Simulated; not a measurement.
# Sc3As2: a trial structure relaxed, part 2 of 2

Where does Sc3As2 go from the start given, A-type sesquioxide type (P-3m1, No. 164)?

DFT PBE, scalar-relativistic, plane waves, PAW.

### 4 The relaxation

Contents of input.yaml:

```yaml
crystal:
  lattice:
    - [4.1035436038, 0.0, 0.0]
    - [-2.0517718019, 3.5537730064, 0.0]
    - [0.0, 0.0, 7.3454508634]
  atoms:
    - { symbol: Sc, position: [0.0, 0.0, 0.0] }
    - { symbol: Sc, position: [0.3333333333, 0.6666666667, 0.6378103343] }
    - { symbol: Sc, position: [0.6666666667, 0.3333333333, 0.3621896657] }
    - { symbol: As, position: [0.3333333333, 0.6666666667, 0.206543714] }
    - { symbol: As, position: [0.6666666667, 0.3333333333, 0.793456286] }
basis:
  ecutwfc: 420
kpoints:
  mp_grid: { grid: [12, 12, 6] }
hamiltonian:
  xc: pbe
scf:
  occupations: { method: gaussian, width: 0.1 }
output:
  forces: true
  stress: true
  eigenvalues: true
relax:
  adjacent_minimum: "off"
  f_tol: 0.01
  max_steps: 80
  cell: { stress_tol: 0.05 }
```

Command:

```console
$ dft run input.yaml --threads 1 --pin off --max-ram 2560MiB --backend cpu --events-out ev --progress --plain --runs-dir out
```

What it wrote:

```text
Warning: RAYON_NUM_THREADS=1 ignored (pool sized by the plan → 1); use --threads N
Engine: dft, x86_64-unknown-linux-gnu
Pseudopotentials: kind: paw
Pseudopotential: Sc, paw, valence charge 11, recommended cutoff 420 eV (normal), Sc.paw
Pseudopotential: As, paw, valence charge 15, recommended cutoff 420 eV (normal), As.paw
Functional definition: PBE
  parameter kappa = 0.804
  parameter beta = 0.06672455060314922
  exchange = pbe_x(kappa = kappa, mu = beta*pi^2/3)
  correlation = pbe_c(beta = beta)
Crystal: 5 atoms, lattice volume = 107.119 Å³
Basis set: ecut = 420 eV, 2053 PW (Γ), exchange–correlation on 60×60×100 points (8 copies of the dense FFT grid, shifted against one another)
Bands: 38, of which v1, the nominal top of the filled ones, is band 32 counted from 1 (31 counted from 0)
Symmetry: 12 space group operations
Space group: P-3m1 (ITA 164), of the structure as read, at distance tolerance 4.7e-5 Å
k-points: 100 of 864
Non-local potential: Sc, projectors of the file, l = 0: 3, l = 1: 2, l = 2: 3, l = 3: 1
Non-local potential: As, projectors of the file, l = 0: 2, l = 1: 2, l = 2: 3, l = 3: 1
PAW form: soft (Blöchl's): semilocal exchange-correlation on the pseudo side does not see the compensation charge
PAW one-centre angular grid: Sc, 590 points (default); XC on 64 Gauss nodes
PAW one-centre angular grid: As, 590 points (default); XC on 64 Gauss nodes
Initial density: superposition of atomic densities (neutral atoms: chi_scale 0, normalization atom), corrected by the library's trained network
Initial wavefunctions: pseudopotential atomic-orbital guess
Functional: x = pbe(κ = 0.804, μ = 0.2195149727645171), c = pbe(β = 0.06672455060314922)
SCF iter   1: F=—  HF=-16124.850756 eV  |F-HF|=—  |Δ(HF+E_count)|=         —  Δρ=3.54e-3  dr2=4.29e-2  ethr=1.77e-3  ⟨swp⟩=5.2  Hψ=14145  notcnv=0
preconditioner: auto → Kerker (q_TF=auto, 2.497 Å⁻¹)  [metal: Δε(μ)=0.009 eV  Ē_g=5.731 eV  σ=0.100 eV  W_gap=0.05  n_scr=34 (ndim 8)  ℏωp=15.6 eV  f_vac=0.000  D(μ)=4.14/eV (n_scr^D=36)]
SCF iter   2: F=—  HF=-16124.846463 eV  |F-HF|=—  |Δ(HF+E_count)|=   4.29e-3  Δρ=1.58e-3  dr2=4.31e-3  ethr=6.81e-5  ⟨swp⟩=1.1  Hψ=4618  notcnv=0  defer=5
SCF iter   3: F=—  HF=-16124.846281 eV  |F-HF|=—  |Δ(HF+E_count)|=   1.83e-4  Δρ=8.24e-4  dr2=1.86e-3  ethr=6.84e-6  ⟨swp⟩=1.0  Hψ=3674  notcnv=0  defer=5
SCF iter   4: F=—  HF=-16124.846114 eV  |F-HF|=—  |Δ(HF+E_count)|=   1.67e-4  Δρ=1.76e-4  dr2=6.53e-5  ethr=2.95e-6  ⟨swp⟩=2.0  Hψ=4323  notcnv=0  defer=5
SCF iter   5: F=—  HF=-16124.846069 eV  |F-HF|=—  |Δ(HF+E_count)|=   4.51e-5  Δρ=5.89e-5  dr2=6.30e-6  ethr=1.04e-7  ⟨swp⟩=3.0  Hψ=6731  notcnv=0  defer=5
SCF iter   6: F=—  HF=-16124.846067 eV  |F-HF|=—  |Δ(HF+E_count)|=   1.48e-6  Δρ=2.46e-5  dr2=9.76e-7  ethr=1.00e-8  ⟨swp⟩=2.0  Hψ=6530  notcnv=0  defer=5
SCF iter   7: F=—  HF=-16124.846067 eV  |F-HF|=—  |Δ(HF+E_count)|=   2.68e-7  Δρ=1.02e-5  dr2=2.41e-7  ethr=1.55e-9  ⟨swp⟩=2.0  Hψ=6522  notcnv=0  defer=5
SCF iter   8: F=-16124.846067 eV  HF=-16124.846067 eV  |F-HF|=2.55e-8  |Δ(HF+E_count)|=   2.14e-8  Δρ=3.41e-6  dr2=3.54e-8  ethr=1.59e-10  ⟨swp⟩=8.8  Hψ=12762  notcnv=0
SCF 1 converged in 8 iterations: F = -16124.846067 eV  dr2 = 3.54e-8
relax step   1: F+E_penalty+E_count = -16124.84606714 eV  Δ(F+E_penalty+E_count) = +0.000e0 eV  max|allowed force component| = 3.743e-2 eV/Å  Δτ_max = 0.0000 Å  P = +0.146 GPa  Ω = 107.119 Å³  (8 SCF iters, dr2 threshold 1.00e-7 eV, accepted)
Crystal: 5 atoms, lattice volume = 108.096 Å³
Basis set: ecut = 420 eV, 2101 PW (Γ), exchange–correlation on 60×60×100 points (8 copies of the dense FFT grid, shifted against one another)
Initial density: handed on by an earlier stage of this run
Initial wavefunctions: those handed on with the density
iter 1 solved again at ethr=1.34e-4 eV; its pass at ethr=3.10e-3 eV (dr2=8.42e-2 eV) is discarded
SCF iter   1: F=—  HF=-16124.848559 eV  |F-HF|=—  |Δ(HF+E_count)|=         —  Δρ=3.83e-3  dr2=8.15e-2  ethr=1.34e-4  ⟨swp⟩=1.0  Hψ=15877  notcnv=0
preconditioner: auto → Kerker (q_TF=auto, 2.494 Å⁻¹)  [metal: Δε(μ)=0.003 eV  Ē_g=5.737 eV  σ=0.100 eV  W_gap=0.02  n_scr=34 (ndim 8)  ℏωp=15.6 eV  f_vac=0.000  D(μ)=4.19/eV (n_scr^D=36)]
SCF iter   2: F=—  HF=-16124.841784 eV  |F-HF|=—  |Δ(HF+E_count)|=   6.77e-3  Δρ=1.69e-3  dr2=1.14e-2  ethr=1.29e-4  ⟨swp⟩=2.2  Hψ=4772  notcnv=0  defer=4
SCF iter   3: F=—  HF=-16124.840225 eV  |F-HF|=—  |Δ(HF+E_count)|=   1.56e-3  Δρ=9.15e-4  dr2=2.90e-3  ethr=1.81e-5  ⟨swp⟩=1.3  Hψ=3862  notcnv=0  defer=4
SCF iter   4: F=—  HF=-16124.839563 eV  |F-HF|=—  |Δ(HF+E_count)|=   6.62e-4  Δρ=1.88e-4  dr2=9.21e-5  ethr=4.61e-6  ⟨swp⟩=2.0  Hψ=4561  notcnv=0  defer=4
SCF iter   5: F=—  HF=-16124.839537 eV  |F-HF|=—  |Δ(HF+E_count)|=   2.56e-5  Δρ=5.02e-5  dr2=7.05e-6  ethr=1.46e-7  ⟨swp⟩=2.0  Hψ=6686  notcnv=0  defer=4
SCF iter   6: F=—  HF=-16124.839534 eV  |F-HF|=—  |Δ(HF+E_count)|=   3.40e-6  Δρ=2.68e-5  dr2=1.29e-6  ethr=1.12e-8  ⟨swp⟩=2.0  Hψ=6644  notcnv=0  defer=4
SCF iter   7: F=-16124.839534 eV  HF=-16124.839534 eV  |F-HF|=2.90e-8  |Δ(HF+E_count)|=   2.04e-7  Δρ=9.64e-6  dr2=1.43e-7  ethr=3.88e-10  ⟨swp⟩=6.5  Hψ=16682  notcnv=0
SCF 2 converged in 7 iterations: F = -16124.839534 eV  dr2 = 1.43e-7
relax step   2: F+E_penalty+E_count = -16124.83953354 eV  Δ(F+E_penalty+E_count) = +6.534e-3 eV  max|allowed force component| = 2.032e-1 eV/Å  Δτ_max = 0.0354 Å  P = -0.282 GPa  Ω = 108.096 Å³  energy of the carried Pulay correction = -1.527e-4 eV  (7 SCF iters, dr2 threshold 2.45e-7 eV, rejected (line search))
Crystal: 5 atoms, lattice volume = 107.458 Å³
Basis set: ecut = 420 eV, 2089 PW (Γ), exchange–correlation on 60×60×100 points (8 copies of the dense FFT grid, shifted against one another)
iter 1 solved again at ethr=7.79e-5 eV; its pass at ethr=3.10e-3 eV (dr2=4.91e-2 eV) is discarded
SCF iter   1: F=—  HF=-16124.852378 eV  |F-HF|=—  |Δ(HF+E_count)|=         —  Δρ=3.00e-3  dr2=4.98e-2  ethr=7.79e-5  ⟨swp⟩=1.0  Hψ=15529  notcnv=0
preconditioner: auto → Kerker (q_TF=auto, 2.496 Å⁻¹)  [metal: Δε(μ)=0.001 eV  Ē_g=5.700 eV  σ=0.100 eV  W_gap=0.01  n_scr=34 (ndim 8)  ℏωp=15.6 eV  f_vac=0.000  D(μ)=4.23/eV (n_scr^D=36)]
SCF iter   2: F=—  HF=-16124.848824 eV  |F-HF|=—  |Δ(HF+E_count)|=   3.55e-3  Δρ=1.53e-3  dr2=1.61e-2  ethr=7.79e-5  ⟨swp⟩=1.1  Hψ=3810  notcnv=0
SCF iter   3: F=—  HF=-16124.846999 eV  |F-HF|=—  |Δ(HF+E_count)|=   1.82e-3  Δρ=2.96e-4  dr2=4.05e-4  ethr=2.55e-5  ⟨swp⟩=2.0  Hψ=4225  notcnv=0
SCF iter   4: F=—  HF=-16124.846937 eV  |F-HF|=—  |Δ(HF+E_count)|=   6.24e-5  Δρ=9.98e-5  dr2=2.84e-5  ethr=6.43e-7  ⟨swp⟩=2.5  Hψ=6630  notcnv=0
SCF iter   5: F=—  HF=-16124.846896 eV  |F-HF|=—  |Δ(HF+E_count)|=   4.10e-5  Δρ=4.84e-5  dr2=6.17e-6  ethr=4.51e-8  ⟨swp⟩=2.0  Hψ=6662  notcnv=0
SCF iter   6: F=—  HF=-16124.846895 eV  |F-HF|=—  |Δ(HF+E_count)|=   2.92e-7  Δρ=1.53e-5  dr2=4.90e-7  ethr=9.79e-9  ⟨swp⟩=2.0  Hψ=6661  notcnv=0
SCF iter   7: F=—  HF=-16124.846896 eV  |F-HF|=—  |Δ(HF+E_count)|=   1.67e-7  Δρ=4.89e-6  dr2=4.60e-8  ethr=7.78e-10  ⟨swp⟩=2.0  Hψ=4556  notcnv=0
SCF iter   8: F=—  HF=-16124.846896 eV  |F-HF|=—  |Δ(HF+E_count)|=   5.49e-9  Δρ=1.78e-6  dr2=5.46e-9  ethr=7.31e-11  ⟨swp⟩=2.5  Hψ=5746  notcnv=0
SCF iter   9: F=—  HF=-16124.846896 eV  |F-HF|=—  |Δ(HF+E_count)|=  5.73e-10  Δρ=4.89e-7  dr2=5.59e-10  ethr=8.67e-12  ⟨swp⟩=2.0  Hψ=4541  notcnv=0
SCF iter  10: F=-16124.846896 eV  HF=-16124.846896 eV  |F-HF|=1.82e-12  |Δ(HF+E_count)|=  1.46e-11  Δρ=1.35e-7  dr2=2.23e-11  ethr=1.00e-12  ⟨swp⟩=3.9  Hψ=14304  notcnv=0
the search or the solves at the SCF's close seem to have found levels that the self-consistency loop had missed (the run counts 1). By its estimate they hold under 1e-12 electrons; where the run keeps them, the occupations were computed again with them
SCF 3 converged in 10 iterations: F = -16124.846896 eV  dr2 = 2.23e-11
relax step   3: F+E_penalty+E_count = -16124.84689551 eV  Δ(F+E_penalty+E_count) = -8.284e-4 eV  max|allowed force component| = 1.837e-2 eV/Å  Δτ_max = 0.0076 Å  P = -0.033 GPa  Ω = 107.458 Å³  energy of the carried Pulay correction = -5.314e-5 eV  (10 SCF iters, accepted)
[... 10 lines left out ...]
relax step   4: F+E_penalty+E_count = -16124.84700492 eV  Δ(F+E_penalty+E_count) = -1.094e-4 eV  max|allowed force component| = 3.609e-2 eV/Å  Δτ_max = 0.0036 Å  P = +0.253 GPa  Ω = 107.106 Å³  energy of the carried Pulay correction = +2.030e-6 eV  (6 SCF iters, dr2 threshold 2.11e-8 eV, accepted)
[... 11 lines left out ...]
relax step   5: F+E_penalty+E_count = -16124.84735790 eV  Δ(F+E_penalty+E_count) = -3.530e-4 eV  max|allowed force component| = 1.194e-2 eV/Å  Δτ_max = 0.0020 Å  P = +0.042 GPa  Ω = 107.381 Å³  energy of the carried Pulay correction = -4.104e-5 eV  (6 SCF iters, dr2 threshold 1.90e-7 eV, accepted)
[... 10 lines left out ...]
relax step   6: F+E_penalty+E_count = -16124.84739944 eV  Δ(F+E_penalty+E_count) = -4.154e-5 eV  max|allowed force component| = 4.860e-4 eV/Å  Δτ_max = 0.0023 Å  P = +0.000 GPa  Ω = 107.430 Å³  energy of the carried Pulay correction = -4.872e-5 eV  (6 SCF iters, dr2 threshold 8.91e-9 eV, accepted)
Initial wavefunctions: pseudopotential atomic-orbital guess (no wavefunctions were taken with the density)
iter 1 solved again at ethr=1.18e-8 eV; its pass at ethr=3.10e-3 eV (dr2=7.43e-6 eV) is discarded
SCF iter   1: F=—  HF=-16124.847445 eV  |F-HF|=—  |Δ(HF+E_count)|=         —  Δρ=1.31e-5  dr2=2.22e-8  ethr=1.18e-8  ⟨swp⟩=4.1  Hψ=24153  notcnv=0
preconditioner: auto → Kerker (q_TF=auto, 2.496 Å⁻¹)  [metal: Δε(μ)=0.008 eV  Ē_g=5.723 eV  σ=0.100 eV  W_gap=0.05  n_scr=34 (ndim 8)  ℏωp=15.6 eV  f_vac=0.000  D(μ)=4.14/eV (n_scr^D=36)]
SCF iter   2: F=—  HF=-16124.847445 eV  |F-HF|=—  |Δ(HF+E_count)|=   5.16e-7  Δρ=6.65e-6  dr2=6.24e-9  ethr=3.53e-11  ⟨swp⟩=2.0  Hψ=6986  notcnv=0
SCF iter   3: F=—  HF=-16124.847445 eV  |F-HF|=—  |Δ(HF+E_count)|=   7.31e-8  Δρ=1.31e-6  dr2=6.93e-10  ethr=9.91e-12  ⟨swp⟩=2.0  Hψ=5585  notcnv=0
SCF iter   4: F=—  HF=-16124.847445 eV  |F-HF|=—  |Δ(HF+E_count)|=   1.92e-9  Δρ=3.00e-7  dr2=1.81e-10  ethr=1.10e-12  ⟨swp⟩=2.0  Hψ=6595  notcnv=0
iter 5 did not close the SCF: its close was put off for the readings that it lacked (scf_convergence_deferred on its scf_iter line)
SCF iter   5: F=-16124.847445 eV  HF=-16124.847445 eV  |F-HF|=9.09e-12  |Δ(HF+E_count)|=  1.27e-11  Δρ=1.30e-7  dr2=3.29e-11  ethr=1.00e-12  ⟨swp⟩=1.0  Hψ=3800  notcnv=0
SCF iter   6: F=-16124.847445 eV  HF=-16124.847445 eV  |F-HF|=0.00e0  |Δ(HF+E_count)|=  9.09e-12  Δρ=3.38e-8  dr2=2.17e-12  ethr=1.00e-12  ⟨swp⟩=2.9  Hψ=11346  notcnv=0
SCF 7 converged in 6 iterations: F = -16124.847445 eV  dr2 = 2.17e-12
relax step   7: F+E_penalty+E_count = -16124.84744475 eV  Δ(F+E_penalty+E_count) = -4.531e-5 eV  max|allowed force component| = 4.936e-4 eV/Å  Δτ_max = 0.0000 Å  P = +0.000 GPa  Ω = 107.430 Å³  stress off target by 8.84e-3 GPa  SCF on the basis re-selected at this cell (its energy is not comparable with the rows above)  (6 SCF iters)
basis re-selected at this cell: Δ(F+E_penalty+E_count) = -4.531e-5 eV, ΔP = -0.000 GPa vs the last step (what re-selecting the basis moved, of the pressure what is left beyond the Pulay correction that the steps carried, after the strain that the cell walked since its last selection, with what the two solves' SCF thresholds leave and, on support functions, any second-order correction that the steps lacked; it is no measure of the basis error at this ecutwfc). This SCF's stress stands 8.84e-3 GPa from its target on what of the cell is left free (relax.cell.stress_tol is 5.00e-2 GPa) and its largest allowed force component is 4.94e-4 eV/Å (relax.f_tol is 1.00e-2 eV/Å): within both
SCF converged after 6 iterations
Free energy (F): -16124.847445 eV
Harris-Foulkes:  -16124.847445 eV  (|F-HF|=0.00e0)
Internal energy: -16124.826749 eV  (E = F + TS)
E sigma→0 (E₀):  -16124.837097 eV
Entropy (-TS):   -0.020696 eV (-4.139 meV/atom)
Fermi energy:    10.928752 eV
--- Per-component energies (eV) ---
  E_band       = -910.082482
  E_kinetic    = 995.492372
  E_local      = -6028.475834  (includes V_loc(G=0)·N_el)
  E_nonlocal   = -1092.358910
  E_hartree    = 2826.132295
  E_xc         = -475.143166
  E_vxc        = -551.112532  (∫ρ·V_xc dr)
  E_paw        = -6537.930281  (= ΣΔE_a)
  E_vpaw       = 114.107720  (= ΣTr[D̂ρ^β])
  E_aug_tail   = 0.000046  (compensation charges beyond the density's cutoff)
  E_ewald      = -5812.543271
  E_smearing   = -0.020696  (= −TS)
  E_closure    = -0.000000  (closes the sum)
  Σ components = -16124.847445   (vs F -16124.847445, Δ=0.00e0)
--- Forces (eV/Å), atoms counted from 1 ---
  atom   1  Sc    -0.00000000    -0.00000000     0.00000000
  atom   2  Sc    -0.00000000    -0.00000000     0.00049363
  atom   3  Sc    -0.00000000     0.00000000    -0.00049363
  atom   4  As     0.00000000    -0.00000000     0.00011378
  atom   5  As     0.00000000     0.00000000    -0.00011378
  max |Σ_I F_I| component: 3.70e-17 eV/Å
--- Stress (GPa, compression-positive) ---
       -0.004001      -0.000000       0.000000
       -0.000000      -0.004001      -0.000000
        0.000000      -0.000000       0.008842
  P = ⅓ Tr σ = 0.0003 GPa (0.003 kbar)
--- Band table (eV; the first three rows and the last of 100) ---
  k-point 0: bands = ["-38.9693", "-38.7777", "-38.7281", "-24.3680", "-24.3680", "-24.3679", "-24.3679", "-24.3657", "-24.3653", "-24.3297", "-24.3297", "-24.3295", "-24.3295", "-17.6167", "-17.5936", "-17.5936", "-17.5129", "-17.4481", "-17.4481", "-17.3513", "-17.3513", "-17.3372", "-0.9026", "0.0800", "5.8500", "8.3085", "8.3085", "8.6900", "8.8921", "8.8921", "10.8992", "10.8992", "11.3475", "12.4265", "12.5749", "12.5749", "12.8152", "12.8152"]
  k-point 1: bands = ["-38.9693", "-38.7777", "-38.7281", "-24.3680", "-24.3680", "-24.3679", "-24.3679", "-24.3657", "-24.3653", "-24.3297", "-24.3297", "-24.3295", "-24.3295", "-17.6203", "-17.5936", "-17.5936", "-17.5063", "-17.4479", "-17.4479", "-17.3515", "-17.3515", "-17.3402", "-0.8686", "0.0301", "5.9597", "8.2404", "8.2404", "8.4217", "8.9995", "8.9995", "10.9637", "10.9637", "11.5307", "12.3388", "12.3388", "12.4732", "12.4732", "12.4834"]
  k-point 2: bands = ["-38.9692", "-38.7779", "-38.7280", "-24.3681", "-24.3681", "-24.3678", "-24.3678", "-24.3658", "-24.3652", "-24.3297", "-24.3297", "-24.3295", "-24.3295", "-17.6266", "-17.5937", "-17.5937", "-17.4935", "-17.4476", "-17.4476", "-17.3517", "-17.3517", "-17.3468", "-0.7875", "-0.0822", "6.2357", "7.9011", "8.1417", "8.1417", "9.1828", "9.1828", "11.1582", "11.1582", "11.7435", "11.9086", "11.9086", "12.1158", "12.1158", "12.7168"]
  k-point 99: bands = ["-38.9666", "-38.7505", "-38.7505", "-24.3679", "-24.3679", "-24.3665", "-24.3665", "-24.3645", "-24.3645", "-24.3284", "-24.3283", "-24.3283", "-24.3282", "-17.6335", "-17.6335", "-17.6101", "-17.5125", "-17.5125", "-17.4821", "-17.3520", "-17.3373", "-17.3373", "0.2739", "0.2739", "6.7517", "6.8523", "6.8523", "7.7423", "8.5576", "8.5576", "10.2385", "11.2076", "11.2076", "11.9737", "12.2174", "12.8466", "12.8466", "13.1255"]
--- Relaxed structure (6 steps of the walk, 5 accepted, 1 SCFs on fresh bases) ---
  F+E_penalty+E_count = -16124.84744475 eV   max|allowed force component| = 4.936e-4 eV/Å   (the final SCF, on the basis selected at the relaxed cell)
  cell:  # Å, volume = 107.4300 Å³
    - [4.088129611334792, 0.0, 0.0]
    - [-2.044064805667396, 3.5404240973793333, -1.844665992179576e-32]
    - [0.0, -3.812821860170795e-32, 7.422420396903498]
  atoms:
    - { symbol: Sc, position: [-7.225859918125529e-36, -1.4451719836251058e-35, -2.9520370979206526e-21] }
    - { symbol: Sc, position: [0.3333333333333333, 0.6666666666666666, 0.6385840126949583] }
    - { symbol: Sc, position: [0.6666666666666666, 0.3333333333333333, 0.36141598730504176] }
    - { symbol: As, position: [0.3333333333333333, 0.6666666666666666, 0.20485203968535842] }
    - { symbol: As, position: [0.6666666666666666, 0.3333333333333333, 0.7951479603146415] }
```

Wall time 86 s (1 thread of Intel Xeon 6975P-C (Granite Rapids), shared host); peak memory 0.66 GiB.

Relaxation path:

```csv
step,E - E(step 1) (eV/cell),largest force component (eV/Å),pressure (GPa),volume (Å³)
1,0.0000,0.0374,0.15,107.12
2,0.0065,0.2032,-0.28,108.10
3,-0.0008,0.0184,-0.03,107.46
4,-0.0009,0.0361,0.25,107.11
5,-0.0013,0.0119,0.04,107.38
6,-0.0013,0.0005,0.00,107.43
7,-0.0014,0.0005,0.00,107.43
```

Step 1 is the start. Step 7 repeats the geometry before it on a plane-wave basis chosen anew for that cell, so its energy need not be comparable with the rows above. Step 2 was tried and not accepted.

|  | before | after | change |
| --- | --- | --- | --- |
| a (Å) | 4.104 | 4.088 | -0.4 % |
| b (Å) | 4.104 | 4.088 | -0.4 % |
| c (Å) | 7.345 | 7.422 | +1.0 % |
| volume (Å³/atom) | 21.42 | 21.49 | +0.3 % |
| shortest distance (Å) | 2.631 | 2.631 | 0.0 % |
| space group (0.01 Å) | P-3m1 | P-3m1 | same |

Forces and stress were held to the start's 12 operations: a distortion of lower symmetry was not tested.

### 5 Results

What follows sums up all 2 parts. Changes of volume or cell count from the first structure of part 1.

Formation energies count from the elements, computed with the same settings in runs not shown here.

```
                          quantity                                                                       value
                              cell  a = 4.088 Å, b = 4.088 Å, c = 7.422 Å, α = 90.00°, β = 90.00°, γ = 120.00°
                       space group                                                             P-3m1 (No. 164)
                            volume                                                               21.49 Å³/atom
                   gap on the mesh                                                                none (metal)
formation energy from the elements                                                              -1.027 eV/atom
```

What this shows: The space group stayed P-3m1, and from the first guess the volume went from 20.34 to 21.49 Å³/atom. With -1.03 eV/atom it lies under the elements, which doesn't yet make it stable against other compounds of them.
